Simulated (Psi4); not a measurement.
**singlet CH3FSb+ at 5 levels**

Wanted: a comparison of 5 runs (BLYP/def2-SVP, M06-L/def2-SVP, PBE/def2-SVP, SVWN5/def2-SVP, revPBE/def2-SVP) of singlet CH3FSb+. 

The results are computed with Psi4 1.11.

1 further run of the same task is left out (it didn't finish).

### Step 1. The structure to begin with

The species is CH3FSb+ (6 atoms), meant as a singlet with charge +1. As SMILES of the parent species, `[CH3][Sb][F]`. The coordinates come from a PBE0-D4/def2-TZVP relaxation. That shape belongs to the parent species and isn't relaxed for this state.

Bond lengths: C1–Sb2 2.143 Å, Sb2–F3 1.927 Å, C1–H4 1.092 Å, C1–H5 1.091 Å, C1–H6 1.091 Å. Angles: C1–Sb2–F3 93.2°, Sb2–C1–H4 109.6°, Sb2–C1–H5 109.5°, Sb2–C1–H6 109.5°, H4–C1–H5 109.4°, H4–C1–H6 109.4°, H5–C1–H6 109.4°.

### Step 2. The energy at BLYP/def2-SVP (core potential) (run 1)

Contents of ch3fsb.inp:

```
memory 1.6 GB

molecule mol {
  1 1
  C
  Sb 1 R2
  F 2 R3 1 A3
  H 1 R4 2 A4 3 D4
  H 1 R5 4 A5 2 D5
  H 1 R6 5 A6 4 D6

  R2 = 2.143473
  R3 = 1.927232
  A3 = 93.17154
  R4 = 1.09194
  A4 = 109.60999
  D4 = 179.80685
  R5 = 1.090621
  A5 = 109.44094
  D5 = 120.04447
  R6 = 1.090758
  A6 = 109.40934
  D6 = -119.89661
  symmetry c1
  no_reorient
  no_com
}

set {
  puream               true
  e_convergence        1e-09
  d_convergence        1e-08
  scf_type             pk
  dft_radial_points    99
  dft_spherical_points 590
}

result, w = energy("blyp/def2-SVP", return_wfn=True)
oeprop(w, "QUADRUPOLE", "MAYER_INDICES", "MULLIKEN_CHARGES")
```

Run with:

```console
$ psi4 -i ch3fsb.inp -o ch3fsb.out -n 1
```

ch3fsb.out:

```text
[...]
  Running in c1 symmetry.
[...]
  Nuclear repulsion =  127.929902268979205
[...]
  Multiplicity = 1
[...]
  Nalpha       = 20
  Nbeta        = 20
[...]
    Number of basis functions: 69
[...]
   @RKS iter   1:  -379.11776178084415   -1.29205e+00   1.29867e-02 DIIS/ADIIS
[...]
   @RKS iter  13:  -379.52299710778391   -1.25056e-12   3.32015e-09 DIIS
[...]
  @RKS Final Energy:  -379.52299710778391
   => Energetics <=
    Nuclear Repulsion Energy =            127.9299022689792054
    One-Electron Energy =                -856.6510896338071461
    Two-Electron Energy =                 385.2269518941347997
    DFT Exchange-Correlation Energy =     -36.0287616370907529
    Empirical Dispersion Energy =           0.0000000000000000
    VV10 Nonlocal Energy =                  0.0000000000000000
    Total Energy =                       -379.5229971077839082
[...]
 Multipole Moments:
 ------------------------------------------------------------------------------------
     Multipole            Electronic (a.u.)      Nuclear  (a.u.)        Total (a.u.)
 ------------------------------------------------------------------------------------
 L = 1.  Multiply by 2.5417464519 to convert [e a0] to [Debye]
 Dipole X            :          0.0003210           -0.0001372            0.0001838
 Dipole Y            :         15.5269227          -14.4457497            1.0811729
 Dipole Z            :         20.4364812          -21.0655099           -0.6290287
 Magnitude           :                                                    1.2508446
 L = 2.  Multiply by 1.3450342976 to convert [e a0^2] to [Debye ang]
 Quadrupole XX       :        -27.5030313            5.6598757          -21.8431556
 Quadrupole XY       :          0.0005192           -0.0002214            0.0002978
[...]
```

Run time: 19 s. Hardware: 1 thread of AMD EPYC 7R43 (Zen 3), shared host; peak memory 0.81 GiB.

### Step 3. Energy and forces at M06-L/def2-SVP (core potential) (run 2)

Contents of ch3fsb.json:

```json
{
  "schema_name": "qcschema_input",
  "schema_version": 1,
  "molecule": {
    "schema_name": "qcschema_molecule",
    "schema_version": 2,
    "symbols": ["C", "Sb", "F", "H", "H", "H"],
    "geometry": [-0.65743572, 0.58808277, -0.80710203, -0.29007296, -2.40618827, 1.89596222, 3.18494441, -1.59511782, 2.6240737, -2.5660591, 0.58279154, -1.59133837, 0.70883627, 0.31350556, -2.32549697, -0.30065543, 2.39579478, 0.11678507],
    "molecular_charge": 1,
    "molecular_multiplicity": 1,
    "fix_symmetry": "c1",
    "fix_com": true,
    "fix_orientation": true
  },
  "driver": "gradient",
  "model": {
    "method": "m06-l",
    "basis": "def2-SVP"
  },
  "keywords": {
    "reference": "rks",
    "puream": true,
    "e_convergence": 1e-09,
    "d_convergence": 1e-08,
    "scf_type": "pk",
    "dft_radial_points": 99,
    "dft_spherical_points": 590,
    "scf_properties": ["MAYER_INDICES", "MULLIKEN_CHARGES", "LOWDIN_CHARGES"]
  }
}
```

Run with:

```console
$ psi4 --qcschema ch3fsb.json -n 1 --memory 1600MB
```

stdout:

```text
[...]
    !!!  WARNING: ECP capability is in beta. Please check occupations closely.  !!!
[...]
  Running in c1 symmetry.
[...]
  Nuclear repulsion =  127.929920836910583
[...]
  Multiplicity = 1
[...]
  Nalpha       = 20
  Nbeta        = 20
[...]
    Number of basis functions: 69
[...]
   @RKS iter   1:  -379.42242065159394   -1.43868e+00   1.16230e-02 ADIIS/DIIS
[...]
   @RKS iter  12:  -379.75347558121877   -4.83169e-12   4.90920e-09 DIIS
[...]
  @RKS Final Energy:  -379.75347558121877
   => Energetics <=
    Nuclear Repulsion Energy =            127.9299208369105827
    One-Electron Energy =                -856.7018171558289623
    Two-Electron Energy =                 385.3180533340782858
    DFT Exchange-Correlation Energy =     -36.2996325963786788
    Empirical Dispersion Energy =           0.0000000000000000
    VV10 Nonlocal Energy =                  0.0000000000000000
    Total Energy =                       -379.7534755812187655
[...]
  -Total Gradient:
     Atom            X                  Y                   Z
    ------   -----------------  -----------------  -----------------
       1        0.008747384713     0.015035291750    -0.009246584311
       2       -0.009037822519    -0.010291039701     0.005064313425
       3        0.007852997747     0.002718122080     0.000891270383
       4        0.003940188907    -0.000870135980     0.002344878183
       5       -0.007169787364     0.000024097226     0.004256502369
       6       -0.003985305362    -0.006408864212    -0.003347742634
[...]
```

The result, in JSON:

```text
{
 "driver": "gradient",
 "model": {
  "method": "m06-l",
  "basis": "def2-SVP"
 },
 "success": true,
 "return_result": [0.008747384712521629, 0.015035291749701835, -0.009246584310608999, -0.009037822518659505, -0.01029103970081749, 0.005064313425222372, 0.007852997747452573, 0.0027181220799607497, 0.0008912703831248023, 0.0039401889074964225, -0.0008701359801474161, 0.0023448781832974275, -0.007169787364206981, 2.409722641703166e-05, 0.0042565023689215, -0.003985305361652772, -0.006408864211762649, -0.003347742633754175],
 "properties": {
  "calcinfo_nbasis": 69,
  "calcinfo_nmo": 69,
  "calcinfo_nalpha": 20,
  "calcinfo_nbeta": 20,
  "calcinfo_natom": 6,
  "nuclear_repulsion_energy": 127.92992083691058,
  "return_energy": -379.75347558121877,
  "return_gradient": [0.008747384712521629, 0.015035291749701835, -0.009246584310608999, -0.009037822518659505, -0.01029103970081749, 0.005064313425222372, 0.007852997747452573, 0.0027181220799607497, 0.0008912703831248023, 0.0039401889074964225, -0.0008701359801474161, 0.0023448781832974275, -0.007169787364206981, 2.409722641703166e-05, 0.0042565023689215, -0.003985305361652772, -0.006408864211762649, -0.003347742633754175],
  "scf_one_electron_energy": -856.701817155829,
  "scf_two_electron_energy": 385.3180533340783,
  "scf_xc_energy": -36.29963259637868,
  "scf_dipole_moment": [-1.1259288800381722, -1.9468632200182583, 1.1631227881120978],
  "scf_total_energy": -379.75347558121877,
  "scf_total_gradient": [0.008747384712521629, 0.015035291749701835, -0.009246584310608999, -0.009037822518659505, -0.01029103970081749, 0.005064313425222372, 0.007852997747452573, 0.0027181220799607497, 0.0008912703831248023, 0.0039401889074964225, -0.0008701359801474161, 0.0023448781832974275, -0.007169787364206981, 2.409722641703166e-05, 0.0042565023689215, -0.003985305361652772, -0.006408864211762649, -0.003347742633754175],
  "scf_iterations": 12
 }
}
```

It took 44 s on 1 thread of AMD EPYC 7R43 (Zen 3), shared host; peak memory 0.94 GiB.

Run 3 isn't shown in full; the table further down has it.

### Step 4. Energy and gradient at SVWN5/def2-SVP (core potential) (run 4)

Contents of job.py:

```python
import psi4

psi4.set_memory('1600 MB')
psi4.set_num_threads(1)
psi4.core.set_output_file('psi4.out', False)

geom = psi4.geometry("""
1 1
C     -0.347900     0.311200    -0.427100
Sb    -0.153500    -1.273300     1.003300
F      1.685400    -0.844100     1.388600
H     -1.357900     0.308400    -0.842100
H      0.375100     0.165900    -1.230600
H     -0.159100     1.267800     0.061800
symmetry c1
no_reorient
no_com
""")

psi4.set_options({
    'basis': 'def2-SVP',
    'puream': True,
    'e_convergence': 1e-09,
    'd_convergence': 1e-08,
    'scf_type': 'pk',
    'dft_radial_points': 99,
    'dft_spherical_points': 590,
})

result, w = psi4.gradient('scf', dft_functional={"name": "SVWN5", "x_functionals": {"LDA_X": {}}, "c_functionals": {"LDA_C_VWN": {}}}, return_wfn=True)
print('gradient / Eh bohr^-1')
print(result.np.round(6))
print(f'energy = {w.energy():.10f} Eh')
for k, v in sorted(psi4.core.scalar_variables().items()):
    print(f'{k:45s} {v:18.10f}')
```

Run with:

```console
$ python job.py
```

psi4.out:

```text
[...]
    !!!  WARNING: ECP capability is in beta. Please check occupations closely.  !!!
[...]
  Running in c1 symmetry.
[...]
  Nuclear repulsion =  127.929920742117162
[...]
  Multiplicity = 1
[...]
  Nalpha       = 20
  Nbeta        = 20
[...]
    Number of basis functions: 69
[...]
   @RKS iter   1:  -377.84394614682498   -1.26448e+00   1.23402e-02 DIIS/ADIIS
[...]
   @RKS iter  13:  -378.21505390111122   -4.43379e-12   4.78577e-09 DIIS
[...]
  @RKS Final Energy:  -378.21505390111122
   => Energetics <=
    Nuclear Repulsion Energy =            127.9299207421171616
    One-Electron Energy =                -856.5017997329424588
    Two-Electron Energy =                 385.0126079244322455
    DFT Exchange-Correlation Energy =     -34.6557828347181243
    Empirical Dispersion Energy =           0.0000000000000000
    VV10 Nonlocal Energy =                  0.0000000000000000
    Total Energy =                       -378.2150539011112187
[...]
  -Total Gradient:
     Atom            X                  Y                   Z
    ------   -----------------  -----------------  -----------------
       1        0.008312188039     0.023482825160    -0.016617490518
       2       -0.015892384110    -0.016303592210     0.007390111183
       3        0.014813594469     0.004297699936     0.002388743869
       4        0.012291458409     0.000318738801     0.004781896746
       5       -0.013714918674     0.002045626873     0.010423558391
       6       -0.005911974138    -0.013911093728    -0.008348955001
[...]
```

The script printed:

```text
gradient / Eh bohr^-1
[[ 0.008312  0.023483 -0.016617]
 [-0.015892 -0.016304  0.00739 ]
 [ 0.014814  0.004298  0.002389]
 [ 0.012291  0.000319  0.004782]
 [-0.013715  0.002046  0.010424]
 [-0.005912 -0.013911 -0.008349]]
energy = -378.2150539011 Eh
CURRENT ENERGY                                   -378.2150539011
CURRENT REFERENCE ENERGY                         -378.2150539011
DD SOLVATION ENERGY                                 0.0000000000
DFT FUNCTIONAL TOTAL ENERGY                      -378.2150539011
DFT TOTAL ENERGY                                 -378.2150539011
DFT VV10 ENERGY                                     0.0000000000
DFT XC ENERGY                                     -34.6557828347
GRID ELECTRONS ALPHA                               19.9999966510
GRID ELECTRONS BETA                                19.9999966510
GRID ELECTRONS TOTAL                               39.9999933021
NUCLEAR REPULSION ENERGY                          127.9299207421
ONE-ELECTRON ENERGY                              -856.5017997329
PCM POLARIZATION ENERGY                             0.0000000000
PE ENERGY                                           0.0000000000
SCF ITERATION ENERGY                             -378.2150539011
SCF ITERATIONS                                     13.0000000000
SCF TOTAL ENERGY                                 -378.2150539011
TWO-ELECTRON ENERGY                               385.0126079244
XC GRID RADIAL POINTS                              99.0000000000
XC GRID SPHERICAL POINTS                          590.0000000000
XC GRID TOTAL POINTS                           331900.0000000000
```

Wall time 18 s (1 thread of AMD EPYC 7R43 (Zen 3), shared host); peak memory 0.38 GiB.

### Step 5. Energy and forces at revPBE/def2-SVP (core potential) (run 5)

Contents of input.json:

```json
{
  "schema_name": "qcschema_input",
  "schema_version": 1,
  "molecule": {
    "schema_name": "qcschema_molecule",
    "schema_version": 2,
    "symbols": ["C", "Sb", "F", "H", "H", "H"],
    "geometry": [-0.65743572, 0.58808277, -0.80710203, -0.29007296, -2.40618827, 1.89596222, 3.18494441, -1.59511782, 2.6240737, -2.5660591, 0.58279154, -1.59133837, 0.70883627, 0.31350556, -2.32549697, -0.30065543, 2.39579478, 0.11678507],
    "molecular_charge": 1,
    "molecular_multiplicity": 1,
    "fix_symmetry": "c1"
  },
  "driver": "gradient",
  "model": {
    "method": "revpbe",
    "basis": "def2-SVP"
  },
  "keywords": {
    "reference": "rks",
    "puream": true,
    "e_convergence": 1e-09,
    "d_convergence": 1e-08,
    "scf_type": "pk",
    "dft_radial_points": 99,
    "dft_spherical_points": 590
  }
}
```

Run with:

```console
$ psi4 --qcschema input.json -n 1 --memory 1600MB
```

stdout:

```text
[...]
    !!!  WARNING: ECP capability is in beta. Please check occupations closely.  !!!
[...]
  Running in c1 symmetry.
[...]
  Nuclear repulsion =  127.929920836910583
[...]
  Multiplicity = 1
[...]
  Nalpha       = 20
  Nbeta        = 20
[...]
    Number of basis functions: 69
[...]
   @RKS iter   1:  -379.25487026687267   -1.32523e+00   1.19901e-02 DIIS/ADIIS
[...]
   @RKS iter  13:  -379.60465442929308   -1.36424e-12   1.84110e-09 DIIS
[...]
  @RKS Final Energy:  -379.60465442929308
   => Energetics <=
    Nuclear Repulsion Energy =            127.9299208369105827
    One-Electron Energy =                -856.6697626063480584
    Two-Electron Energy =                 385.2437559610596622
    DFT Exchange-Correlation Energy =     -36.1085686209152925
    Empirical Dispersion Energy =           0.0000000000000000
    VV10 Nonlocal Energy =                  0.0000000000000000
    Total Energy =                       -379.6046544292930776
[...]
  -Total Gradient:
     Atom            X                  Y                   Z
    ------   -----------------  -----------------  -----------------
       1        0.009270707344     0.012824933848    -0.007144226942
       2       -0.002025536546    -0.003576488731     0.002203283385
       3       -0.000936860324     0.001254152350    -0.001451784590
       4        0.010960528961     0.000050791108     0.004462745630
       5       -0.012167654048     0.001793434932     0.009333587786
       6       -0.005215696455    -0.012414421975    -0.007392722832
[...]
```

The result, in JSON:

```text
{
 "driver": "gradient",
 "model": {
  "method": "revpbe",
  "basis": "def2-SVP"
 },
 "success": true,
 "return_result": [0.00927070734402582, 0.012824933848039788, -0.00714422694220096, -0.0020255365457860774, -0.003576488730565708, 0.00220328338524578, -0.0009368603244647167, 0.0012541523499417923, -0.0014517845901964657, 0.010960528960947152, 5.079110754428913e-05, 0.004462745629721335, -0.012167654048044374, 0.0017934349317029474, 0.00933358778565796, -0.005215696454506702, -0.012414421974957124, -0.007392722832396725],
 "properties": {
  "calcinfo_nbasis": 69,
  "calcinfo_nmo": 69,
  "calcinfo_nalpha": 20,
  "calcinfo_nbeta": 20,
  "calcinfo_natom": 6,
  "nuclear_repulsion_energy": 127.92992083691058,
  "return_energy": -379.6046544292931,
  "return_gradient": [0.00927070734402582, 0.012824933848039788, -0.00714422694220096, -0.0020255365457860774, -0.003576488730565708, 0.00220328338524578, -0.0009368603244647167, 0.0012541523499417923, -0.0014517845901964657, 0.010960528960947152, 5.079110754428913e-05, 0.004462745629721335, -0.012167654048044374, 0.0017934349317029474, 0.00933358778565796, -0.005215696454506702, -0.012414421974957124, -0.007392722832396725],
  "scf_one_electron_energy": -856.6697626063481,
  "scf_two_electron_energy": 385.24375596105966,
  "scf_xc_energy": -36.10856862091529,
  "scf_dipole_moment": [-1.0856183073171781, 0.1798296181151855, -0.5965887698158063],
  "scf_total_energy": -379.6046544292931,
  "scf_total_gradient": [0.00927070734402582, 0.012824933848039788, -0.00714422694220096, -0.0020255365457860774, -0.003576488730565708, 0.00220328338524578, -0.0009368603244647167, 0.0012541523499417923, -0.0014517845901964657, 0.010960528960947152, 5.079110754428913e-05, 0.004462745629721335, -0.012167654048044374, 0.0017934349317029474, 0.00933358778565796, -0.005215696454506702, -0.012414421974957124, -0.007392722832396725],
  "scf_iterations": 13
 }
}
```

Run time: 25 s. Hardware: 1 thread of AMD EPYC 7R43 (Zen 3), shared host; peak memory 0.8 GiB.

### Step 6. All runs side by side

```
run                             level      task  energy (Eh)  HOMO energy (eV)  LUMO energy (eV)  HOMO–LUMO gap (eV)  wall time
  1    BLYP/def2-SVP (core potential)    energy  -379.522997            -12.94            -10.98                1.96       19 s
  2   M06-L/def2-SVP (core potential)  gradient  -379.753476            -13.22            -10.84                2.38       44 s
  3     PBE/def2-SVP (core potential)    energy  -379.444373            -13.11            -11.05                2.05       19 s
  4   SVWN5/def2-SVP (core potential)  gradient  -378.215054            -13.28            -11.29                1.98       18 s
  5  revPBE/def2-SVP (core potential)  gradient  -379.604654            -13.06            -10.97                2.09       25 s
```

### Step 7. Outcome

| quantity | value |
| --- | --- |
| run 5: total energy | -379.60465 Eh |
| run 5: HOMO energy | -13.06 eV |
| run 5: LUMO energy | -10.97 eV |
| run 5: HOMO–LUMO gap | 2.09 eV |
| run 5: largest force on an atom | 0.893 eV/Å |

**Reading.** The HOMO–LUMO gap runs from 1.96 eV (BLYP/def2-SVP) to 2.38 eV (M06-L/def2-SVP). Totals of different functionals can't be ranked against each other. All runs together took 2.1 min, the longest 44 s.
